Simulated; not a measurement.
# PtCl2: the cost of one run

Program: an electronic-structure code. Level of theory: DFT PBE, scalar-relativistic, plane waves, PAW. These are calculated values, not measurements.

1 further run of the same task is left out (it didn't finish).

### 1 The system as given

Symmetry: I4/mmm, No. 139, tetragonal system. The conventional cell has a = 3.935 Å, b = 3.935 Å, c = 6.312 Å, α = 90.00°, β = 90.00°, γ = 90.00°. Pt (site symmetry 4/mmm) is surrounded by 4 Cl at 1.97 Å. Around Cl (site symmetry mmm) lie 2 Pt at 1.97 Å.

As a file:

```cif
data_structure
_symmetry_space_group_name_H-M 'P 1'
_symmetry_Int_Tables_number 1
_cell_length_a 4.2075
_cell_length_b 4.2075
_cell_length_c 4.2075
_cell_angle_alpha 124.245
_cell_angle_beta 124.245
_cell_angle_gamma 82.793
_cell_volume 48.87
loop_
_atom_site_label
_atom_site_type_symbol
_atom_site_fract_x
_atom_site_fract_y
_atom_site_fract_z
_atom_site_occupancy
Pt1 Pt 0.00000 0.00000 0.00000 1
Cl1 Cl 0.50000 0.00000 0.50000 1
Cl2 Cl 0.00000 0.50000 0.50000 1
```

A structure generator made this guess: random cell by space group and Wyckoff sites (I4/mmm, No. 139). Its size is a rough estimate.

### 2 The guess as it stands, on a coarse mesh

input.yaml

```yaml
crystal:
  lattice:
    - [-1.96735853, 1.96735853, 3.15624904]
    - [1.96735853, -1.96735853, 3.15624904]
    - [1.96735853, 1.96735853, -3.15624904]
  atoms:
    - { symbol: Pt, position: [0.0, 0.0, 0.0] }
    - { symbol: Cl, position: [0.5, 0.0, 0.5] }
    - { symbol: Cl, position: [0.0, 0.5, 0.5] }
basis:
  ecutwfc: 420
kpoints:
  mp_grid: { grid: [6, 6, 6] }
hamiltonian:
  xc: pbe
scf:
  occupations: { method: gaussian, width: 0.1 }
  lower_state_search: "off"
output:
  forces: true
  stress: true
  eigenvalues: true
```

Run with:

```console
$ dft run input.yaml --threads 1 --pin off --max-ram 2560MiB --backend cpu --events-out ev --progress --plain --runs-dir out
```

Q: Estimate wall time and peak memory on 1 thread of Intel Xeon Platinum 8488C (Sapphire Rapids), shared host.

About 1.2 s, with a peak of 0.37 GiB.
